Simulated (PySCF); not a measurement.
# C5H9NO: NMR shifts, electronic excitations and K edges in gas and solvents, part 2 of 2

PySCF 2.14.0. Atoms count from 0. Earlier steps stand in the parts before.

### 7 Nuclear shieldings: wB97X-D/pcSseg-1 in chloroform

What the job is given:

```
{"job": {"kind": "nmr", "xc": "wB97X-D", "basis": "pcSseg-1", "solvent": "chloroform", "pop": false}, "charge": 0, "multiplicity": 1}
C     -1.052843     1.168027    -0.108190
N     -0.486605    -0.156315    -0.110265
C     -1.388279    -1.280275    -0.082224
C      0.837203    -0.322099     0.060622
C      1.791473     0.641420     0.216023
C      3.176559     0.225925     0.353739
O      3.577560    -0.922230     0.338130
H     -1.018724     1.630186     0.895216
H     -0.501446     1.821958    -0.801675
H     -2.099693     1.123277    -0.435780
H     -2.100178    -1.234264    -0.922521
H     -0.815951    -2.212869    -0.169159
H     -1.969455    -1.321404     0.856989
H      1.190119    -1.359740     0.066664
H      1.559445     1.707275     0.251996
H      3.901885     1.069982     0.487516
```

Level: GIAO wB97X-D/pcSseg-1 NMR shielding, non-relativistic, IEF-PCM chloroform.

The log of the run:

```text
coarse grid: 13160 points
cycle   1  E = -325.5621848851  dE =  1.158e+00  |g| = 8.382e-01  |ddm| = 3.418e+00
cycle   2  E = -325.4319495139  dE =  1.302e-01  |g| = 1.236e+00  |ddm| = 2.210e+00
cycle   3  E = -325.7073371902  dE = -2.754e-01  |g| = 6.059e-02  |ddm| = 1.425e+00
cycle   4  E = -325.7082583010  dE = -9.211e-04  |g| = 4.209e-02  |ddm| = 8.465e-02
cycle   5  E = -325.7087194483  dE = -4.611e-04  |g| = 1.203e-02  |ddm| = 4.539e-02
cycle   6  E = -325.7087696722  dE = -5.022e-05  |g| = 5.096e-03  |ddm| = 1.955e-02
cycle   7  E = -325.7087838357  dE = -1.416e-05  |g| = 2.279e-03  |ddm| = 1.201e-02
cycle   8  E = -325.7087870982  dE = -3.263e-06  |g| = 5.746e-04  |ddm| = 7.843e-03
final grid: 126592 points
cycle   9  E = -325.7612292117  dE = -1.943e-04  |g| = 4.717e-03  |ddm| = 4.194e-02
cycle  10  E = -325.7612319249  dE = -2.713e-06  |g| = 4.408e-03  |ddm| = 8.609e-03
cycle  11  E = -325.7612356841  dE = -3.759e-06  |g| = 7.715e-04  |ddm| = 3.257e-03
cycle  12  E = -325.7612358284  dE = -1.443e-07  |g| = 4.131e-04  |ddm| = 1.170e-03
cycle  13  E = -325.7612358639  dE = -3.549e-08  |g| = 7.833e-05  |ddm| = 4.984e-04
cycle  14  E = -325.7612358660  dE = -2.049e-09  |g| = 5.190e-05  |ddm| = 1.348e-04
cycle  15  E = -325.7612358666  dE = -6.471e-10  |g| = 1.494e-05  |ddm| = 9.333e-05
converged SCF energy = -325.7612358666

GIAO shielding tensors (ppm)
atom      isotropic    diamagn.    paramagn.     s11        s22        s33       span
  0 C      147.990     247.608     -99.617    127.735    132.931    183.306     55.570
  1 N      160.376     331.710    -171.334     77.025    198.606    205.496    128.471
  2 C      139.452     245.481    -106.029    106.501    127.400    184.455     77.954
  3 C       24.745     256.445    -231.700    -72.909     18.399    128.745    201.654
  4 C       85.969     259.608    -173.640      3.819    105.573    148.514    144.695
  5 C       -7.040     241.698    -248.738    -99.823    -21.775    100.479    200.302
  6 O     -171.157     406.378    -577.535   -620.537   -286.844    393.911   1014.448
  7 H       28.709      30.744      -2.035     25.268     25.972     34.888      9.620
  8 H       28.547      31.266      -2.719     24.781     26.707     34.153      9.372
  9 H       28.689      30.107      -1.418     24.112     27.797     34.158     10.046
 10 H       28.358      29.375      -1.017     24.339     26.294     34.440     10.102
 11 H       28.343      30.119      -1.777     24.146     27.185     33.697      9.551
 12 H       28.224      29.356      -1.132     24.411     25.765     34.496     10.085
 13 H       23.655      33.307      -9.653     20.378     22.460     28.126      7.748
 14 H       26.472      34.165      -7.693     23.177     25.131     31.108      7.932
 15 H       22.259      24.813      -2.554     19.929     21.959     24.891      4.962
```

It took 61 s on 1 thread, shared host.

In short: δ C5 192.3, C3 160.5, C4 99.3, C0 41.6, H15 9.10, H13 7.71 ppm (means over like atoms).

### 8 Ultraviolet spectrum: PBE0/def2-SVPD

The job, as its differences from that of step 7:

```diff
@@ -1,2 +1,2 @@
-{"job": {"kind": "nmr", "xc": "wB97X-D", "basis": "pcSseg-1", "solvent": "chloroform", "pop": false}, "charge": 0, "multiplicity": 1}
+{"job": {"kind": "uv", "xc": "PBE0", "basis": "def2-SVPD", "dynamic": true, "nstates": 6, "ntriplets": 0}, "charge": 0, "multiplicity": 1}
 C     -1.052843     1.168027    -0.108190
```

Level: TDDFT PBE0/def2-SVPD, vertical, gas phase, core orbitals frozen in the response.

The log of the run:

```text
coarse grid: 13160 points
cycle   1  E = -325.1078319159  dE =  9.066e-01  |g| = 7.798e-01  |ddm| = 6.098e+00
cycle   2  E = -324.4898520165  dE =  6.180e-01  |g| = 1.829e+00  |ddm| = 7.521e+00
cycle   3  E = -325.2453805536  dE = -7.555e-01  |g| = 1.348e-01  |ddm| = 6.786e+00
cycle   4  E = -325.2481680677  dE = -2.788e-03  |g| = 9.641e-02  |ddm| = 3.641e-01
cycle   5  E = -325.2503595167  dE = -2.191e-03  |g| = 2.549e-02  |ddm| = 1.675e-01
cycle   6  E = -325.2504953942  dE = -1.359e-04  |g| = 9.624e-03  |ddm| = 4.105e-02
cycle   7  E = -325.2505154526  dE = -2.006e-05  |g| = 3.134e-03  |ddm| = 1.990e-02
cycle   8  E = -325.2505178395  dE = -2.387e-06  |g| = 9.058e-04  |ddm| = 6.431e-03
final grid: 126592 points
cycle   9  E = -325.3003310662  dE = -3.070e-05  |g| = 1.219e-02  |ddm| = 1.567e-01
cycle  10  E = -325.3002515898  dE =  7.948e-05  |g| = 2.312e-02  |ddm| = 4.875e-02
cycle  11  E = -325.3003624840  dE = -1.109e-04  |g| = 2.673e-03  |ddm| = 3.418e-02
cycle  12  E = -325.3003640972  dE = -1.613e-06  |g| = 1.842e-04  |ddm| = 3.652e-03
cycle  13  E = -325.3003641021  dE = -4.852e-09  |g| = 1.434e-04  |ddm| = 6.616e-04
cycle  14  E = -325.3003641065  dE = -4.455e-09  |g| = 3.834e-05  |ddm| = 2.309e-04
cycle  15  E = -325.3003641068  dE = -2.639e-10  |g| = 1.657e-05  |ddm| = 7.755e-05
converged SCF energy = -325.3003641068

Static polarisability (au): isotropic 82.547, principal 52.754 75.187 119.699

Singlet excitations
state   eV       nm        f      main configurations
  1   3.9107    317.0   0.00048   H-1->L 0.97
  2   4.8050    258.0   0.47906   H->L 0.97
  3   5.5020    225.3   0.02761   H->L+1 0.98
  4   6.1532    201.5   0.00493   H->L+2 0.95
  5   6.3646    194.8   0.01070   H-1->L+1 0.97
  6   6.7870    182.7   0.00372   H->L+3 0.87, H->L+4 0.11
```

Wall time 87 s (1 thread, shared host).

The orbitals next to the gap, with their largest atomic shares:

```
orbital      eV                       atoms
 HOMO−3  -10.50   C4 22 %, O6 19 %, C3 17 %
 HOMO−2   -9.23   N1 24 %, C3 21 %, O6 13 %
 HOMO−1   -6.74   O6 64 %, C5 16 %, H15 9 %
   HOMO   -6.19   C4 30 %, N1 24 %, O6 14 %
   LUMO   -0.93   C5 23 %, C3 22 %, O6 17 %
 LUMO+1    0.33   C2 22 %, C0 20 %, H9 10 %
 LUMO+2    1.06  H14 13 %, C2 13 %, C0 10 %
```

With each of the 6 states as a Gaussian band of 0.4 eV half-width at 1/e, the curve within the window shown has maxima at 258 nm (ε 19,000), 197 nm (ε 650) L/(mol cm). Beyond the last state computed it falls off for lack of states. The curve at chosen wavelengths:

(nm, ε (L/mol/cm)): (175, 103), (183, 318), (191, 578), (199, 642), (207, 607), (215, 903), (223, 1668), (231, 3671), (239, 8332), (247, 14766), (255, 19079), (263, 18467), (271, 13982), (278, 9252), (286, 4910), (294, 2261), (302, 932), (310, 357), (318, 135), (326, 55), (334, 26), (342, 15), (350, 9), (358, 6), (366, 4), (374, 2)

Ground-state properties from the same run:

```
           property  computed
  dipole moment (D)      5.84
polarisability (Å³)     12.23
 HOMO–LUMO gap (eV)      5.26
      −ε(HOMO) (eV)      6.19
C6 with itself (au)      2476
```

### 9 Ultraviolet spectrum: PBE0/def2-SVPD in acetone

The job, as its differences from that of step 8:

```diff
@@ -1,2 +1,2 @@
-{"job": {"kind": "uv", "xc": "PBE0", "basis": "def2-SVPD", "dynamic": true, "nstates": 6, "ntriplets": 0}, "charge": 0, "multiplicity": 1}
+{"job": {"kind": "uv", "xc": "PBE0", "basis": "def2-SVPD", "solvent": "acetone", "nstates": 6, "ntriplets": 0}, "charge": 0, "multiplicity": 1}
 C     -1.052843     1.168027    -0.108190
```

Level: TDDFT PBE0/def2-SVPD, vertical, IEF-PCM acetone (non-equilibrium linear response), core orbitals frozen in the response.

The log of the run:

```text
coarse grid: 13160 points
cycle   1  E = -325.1439064734  dE =  8.710e-01  |g| = 7.497e-01  |ddm| = 6.119e+00
cycle   2  E = -324.7731431899  dE =  3.708e-01  |g| = 1.523e+00  |ddm| = 4.151e+00
cycle   3  E = -325.2611153994  dE = -4.880e-01  |g| = 1.176e-01  |ddm| = 3.178e+00
cycle   4  E = -325.2638503784  dE = -2.735e-03  |g| = 6.295e-02  |ddm| = 2.631e-01
cycle   5  E = -325.2648241592  dE = -9.738e-04  |g| = 1.396e-02  |ddm| = 1.081e-01
cycle   6  E = -325.2648638817  dE = -3.972e-05  |g| = 5.782e-03  |ddm| = 2.328e-02
cycle   7  E = -325.2648708818  dE = -7.000e-06  |g| = 2.196e-03  |ddm| = 1.042e-02
final grid: 126592 points
cycle   8  E = -325.3146083795  dE = -2.943e-05  |g| = 1.219e-02  |ddm| = 1.563e-01
cycle   9  E = -325.3145380078  dE =  7.037e-05  |g| = 2.208e-02  |ddm| = 4.497e-02
cycle  10  E = -325.3146414613  dE = -1.035e-04  |g| = 2.040e-03  |ddm| = 2.980e-02
cycle  11  E = -325.3146424025  dE = -9.412e-07  |g| = 1.823e-04  |ddm| = 2.694e-03
cycle  12  E = -325.3146424059  dE = -3.402e-09  |g| = 1.655e-04  |ddm| = 6.781e-04
cycle  13  E = -325.3146424118  dE = -5.887e-09  |g| = 3.570e-05  |ddm| = 2.553e-04
cycle  14  E = -325.3146424121  dE = -2.482e-10  |g| = 1.452e-05  |ddm| = 7.445e-05
converged SCF energy = -325.3146424121

Static polarisability (au): isotropic 113.322, principal 71.452 100.342 168.170

Singlet excitations
state   eV       nm        f      main configurations
  1   4.1999    295.2   0.00393   H-1->L 0.96
  2   4.5377    273.2   0.58046   H->L 0.97
  3   5.8882    210.6   0.03657   H->L+1 0.98
  4   6.3944    193.9   0.00494   H->L+2 0.93
  5   6.6961    185.2   0.00423   H->L+3 0.93
  6   6.9883    177.4   0.01959   H-1->L+1 0.67, H-1->L+3 0.17, H-1->L+2 0.14
```

Wall time 74 s (1 thread, shared host).

Key values: HOMO -6.17 eV, LUMO -1.07 eV; lowest singlet 4.20 eV.

### 10 Excited states and response: PBE0/def2-SVPD in chloroform

The job, as its differences from that of step 9:

```diff
@@ -1,2 +1,2 @@
-{"job": {"kind": "uv", "xc": "PBE0", "basis": "def2-SVPD", "solvent": "acetone", "nstates": 6, "ntriplets": 0}, "charge": 0, "multiplicity": 1}
+{"job": {"kind": "uv", "xc": "PBE0", "basis": "def2-SVPD", "solvent": "chloroform", "nstates": 6, "ntriplets": 0}, "charge": 0, "multiplicity": 1}
 C     -1.052843     1.168027    -0.108190
```

With the program's defaults for keys left out, this is: TDDFT PBE0/def2-SVPD, vertical, IEF-PCM chloroform (non-equilibrium linear response), core orbitals frozen in the response.

The log of the run:

```text
coarse grid: 13160 points
cycle   1  E = -325.1363705639  dE =  8.785e-01  |g| = 7.553e-01  |ddm| = 6.114e+00
cycle   2  E = -324.7288474560  dE =  4.075e-01  |g| = 1.575e+00  |ddm| = 4.483e+00
cycle   3  E = -325.2573728340  dE = -5.285e-01  |g| = 1.203e-01  |ddm| = 3.531e+00
cycle   4  E = -325.2601745319  dE = -2.802e-03  |g| = 6.760e-02  |ddm| = 2.773e-01
cycle   5  E = -325.2612930867  dE = -1.119e-03  |g| = 1.585e-02  |ddm| = 1.166e-01
cycle   6  E = -325.2613438121  dE = -5.073e-05  |g| = 6.485e-03  |ddm| = 2.604e-02
cycle   7  E = -325.2613527021  dE = -8.890e-06  |g| = 2.352e-03  |ddm| = 1.195e-02
final grid: 126592 points
cycle   8  E = -325.3111084190  dE = -2.755e-05  |g| = 1.256e-02  |ddm| = 1.563e-01
cycle   9  E = -325.3110282721  dE =  8.015e-05  |g| = 2.323e-02  |ddm| = 4.720e-02
cycle  10  E = -325.3111435113  dE = -1.152e-04  |g| = 2.095e-03  |ddm| = 3.174e-02
cycle  11  E = -325.3111445020  dE = -9.907e-07  |g| = 1.970e-04  |ddm| = 2.769e-03
cycle  12  E = -325.3111445059  dE = -3.870e-09  |g| = 1.788e-04  |ddm| = 7.038e-04
cycle  13  E = -325.3111445128  dE = -6.909e-09  |g| = 3.652e-05  |ddm| = 2.757e-04
cycle  14  E = -325.3111445130  dE = -2.663e-10  |g| = 1.422e-05  |ddm| = 7.667e-05
converged SCF energy = -325.3111445130

Static polarisability (au): isotropic 104.378, principal 65.067 93.010 155.058

Singlet excitations
state   eV       nm        f      main configurations
  1   4.1287    300.3   0.00251   H-1->L 0.96
  2   4.5398    273.1   0.58680   H->L 0.97
  3   5.8086    213.4   0.03783   H->L+1 0.98
  4   6.3422    195.5   0.00598   H->L+2 0.96
  5   6.7355    184.1   0.00091   H->L+3 0.96
  6   6.9089    179.5   0.01672   H-1->L+1 0.77, H-1->L+3 0.15
```

It took 76 s on 1 thread, shared host.

In short: HOMO -6.17 eV, LUMO -1.02 eV; lowest singlet 4.13 eV.

### 11 Core excitations: BHandHLYP/aug-pcX-1+pcseg-1

The job, as its differences from that of step 10:

```diff
@@ -1,2 +1,2 @@
-{"job": {"kind": "uv", "xc": "PBE0", "basis": "def2-SVPD", "solvent": "chloroform", "nstates": 6, "ntriplets": 0}, "charge": 0, "multiplicity": 1}
+{"job": {"kind": "xas", "xc": "BHandHLYP", "basis": {"default": "aug-pcX-1", "H": "pcseg-1"}}, "charge": 0, "multiplicity": 1}
 C     -1.052843     1.168027    -0.108190
```

With the program's defaults for keys left out, this is: core-valence-separated TDA BHandHLYP/aug-pcX-1 H:pcseg-1, K edges, non-relativistic, gas phase.

The log of the run:

```text
coarse grid: 13160 points
cycle   1  E = -325.4607408964  dE =  1.131e+00  |g| = 8.001e-01  |ddm| = 5.069e+00
cycle   2  E = -325.2549501588  dE =  2.058e-01  |g| = 1.340e+00  |ddm| = 2.292e+00
cycle   3  E = -325.6052126274  dE = -3.503e-01  |g| = 7.386e-02  |ddm| = 1.621e+00
cycle   4  E = -325.6061987629  dE = -9.861e-04  |g| = 6.031e-02  |ddm| = 1.867e-01
cycle   5  E = -325.6070624678  dE = -8.637e-04  |g| = 1.493e-02  |ddm| = 7.951e-02
cycle   6  E = -325.6071172911  dE = -5.482e-05  |g| = 5.642e-03  |ddm| = 2.339e-02
cycle   7  E = -325.6071286685  dE = -1.138e-05  |g| = 2.245e-03  |ddm| = 1.068e-02
cycle   8  E = -325.6071304350  dE = -1.767e-06  |g| = 5.802e-04  |ddm| = 5.656e-03
final grid: 126592 points
cycle   9  E = -325.6596984344  dE = -8.907e-05  |g| = 3.539e-03  |ddm| = 6.821e-02
cycle  10  E = -325.6596987405  dE = -3.060e-07  |g| = 3.124e-03  |ddm| = 7.950e-03
cycle  11  E = -325.6597007323  dE = -1.992e-06  |g| = 8.927e-04  |ddm| = 3.232e-03
cycle  12  E = -325.6597008611  dE = -1.288e-07  |g| = 3.011e-04  |ddm| = 8.845e-04
cycle  13  E = -325.6597008781  dE = -1.703e-08  |g| = 5.086e-05  |ddm| = 2.858e-04
cycle  14  E = -325.6597008786  dE = -5.181e-10  |g| = 1.911e-05  |ddm| = 7.046e-05
converged SCF energy = -325.6597008786

C K edge
   eV          f      from atoms
  283.061   0.01752   C4
  283.307   0.06049   C3
  283.366   0.08451   C5
  285.288   0.01631   C4
  285.369   0.03913   C4
  286.160   0.00087   C4
  286.470   0.01133   C0
  286.479   0.01523   C2
  286.690   0.00001   C4
  286.738   0.00848   C0
  286.796   0.00006   C4
  286.837   0.01262   C2
  286.893   0.00123   C4
  287.088   0.02975   C0
  287.211   0.03761   C2
  287.257   0.00127   C4
  287.348   0.00139   C4
  287.473   0.01351   C2
  287.521   0.02762   C2
  287.538   0.03178   C0
  287.539   0.01813   C3
  287.576   0.02160   C0
  287.589   0.00237   C4
  287.753   0.01983   C5

N K edge
   eV          f      from atoms
  399.668   0.02485   N1
  401.958   0.00070   N1
  402.420   0.01756   N1
  402.442   0.00801   N1
  402.999   0.00510   N1
  403.047   0.00160   N1
  403.057   0.00039   N1
  403.831   0.00484   N1

O K edge
   eV          f      from atoms
  528.481   0.04257   O6
  533.080   0.00095   O6
  533.336   0.00003   O6
  533.529   0.00059   O6
  533.765   0.00369   O6
  534.039   0.00036   O6
  534.276   0.00236   O6
  534.349   0.00120   O6
```

Wall time 94 s (1 thread, shared host).

### 12 Side by side: NMR shifts

Shifts (ppm) of some atoms, chosen among heavy atoms and hydrogens apart, with basis size and wall time:

```
                             run     C5     C3     C4   H15   H13     N1     O6  functions  time
        PBE0/pcSseg-1 in acetone  190.0  157.7  100.9  9.08  7.65  118.2  500.1        164  57 s
     PBE0/pcSseg-1 in chloroform  189.0  157.0  100.8  9.10  7.62  113.1  514.6        164  49 s
PBE0/pcSseg-1 in dichloromethane  189.6  157.4  100.8  9.09  7.64  116.1  506.0        164  50 s
     WP04/pcSseg-1 in chloroform  187.6  157.2  102.3  8.69  7.32  111.9  484.8        164  52 s
  wB97X-D/pcSseg-1 in chloroform  192.3  160.5   99.3  9.10  7.71  105.8  510.8        164  61 s
```

### 13 Run by run: electronic excitations

Excitations and ground-state properties, with basis size and wall time:

```
                         run  lowest singlet (eV)  brightest (eV)      f  gap (eV)  α (Å³)  μ (D)  functions  time
              PBE0/def2-SVPD                 3.91            4.80  0.479      5.26   12.23   5.84        215  87 s
   PBE0/def2-SVPD in acetone                 4.20            4.54  0.580      5.11   16.79   7.83        215  74 s
PBE0/def2-SVPD in chloroform                 4.13            4.54  0.587      5.15   15.47   7.34        215  76 s
```

The continuum's effect on the ground state:

```
   solvent      ε  polarisation energy (Eh)  μ (D)
chloroform   4.71                   -0.0129   7.34
   acetone  20.49                   -0.0180   7.83
```

### 14 Results

The summary covers parts 1 to 2.

| quantity | value |
| --- | --- |
| point group | C1 |
| rotational constants (main isotopes) | 6.30, 1.35, 1.13 GHz |
| 13C shifts against TMS (PBE0/pcSseg-1, acetone, means over atoms taken as alike) | 190.0, 157.7, 100.9, 41.7 ppm |
| 1H shifts against TMS (PBE0/pcSseg-1, acetone, means over atoms taken as alike) | 9.08, 7.65, 5.03, 2.96 ppm |
| 15N shifts against NH3 (PBE0/pcSseg-1, acetone) | 118.2 ppm |
| 17O shifts against H2O (PBE0/pcSseg-1, acetone) | 500.1 ppm |
| lowest singlet (PBE0/def2-SVPD) | 3.91 eV (317 nm), f = 0.000 |
| brightest single state of those computed | state 2, 4.80 eV, f = 0.479 |
| C K edge | first line 283.06 eV, strongest 283.37 eV (f = 0.085) |
| N K edge | first line 399.67 eV, strongest 399.67 eV (f = 0.025) |
| O K edge | first line 528.48 eV, strongest 528.48 eV (f = 0.043) |
| range of the shift of O6 (PBE0/pcSseg-1 runs) | 500.1 to 514.6 ppm |
| range of the lowest singlet | 3.91 to 4.20 eV |

What this shows: C5 (aldehyde carbonyl carbon) lies farthest downfield among carbon, at 190.0 ppm; the double bond to the heteroatom, with no lone-pair donor beside it, deshields it most. The most deshielded hydrogen is H15 (hydrogen on an aldehyde carbonyl carbon), at 9.08 ppm: deshielded by the polar, anisotropic C=O bond. At PBE0/pcSseg-1: The largest span, 984 ppm, is at O6, where the paramagnetic term is -564 ppm. The first singlet state (HOMO−1→LUMO 0.97) lies at 3.91 eV and is dark; of the 6 states computed, the strongest absorption comes from state 2 at 4.80 eV. At the C edge the strongest single line lifts a 1s electron of C5 into several orbitals, led by LUMO (weight 0.65), 0.3 eV above the first line. At the O edge the strongest single line lifts a 1s electron of O6 into several orbitals, led by LUMO (weight 0.69), and it is the first line. Absolute edge energies from this method are off by several eV; spacings are better. The lowest singlet runs from 3.91 eV (PBE0/def2-SVPD) to 4.20 eV (PBE0/def2-SVPD in acetone), while the orbital gap spans 5.11 to 5.26 eV. The lowest state need not be the same one in every run. The continuum holds electrostatics alone: no hydrogen bonds to the solvent, and the gas-phase geometry is kept.
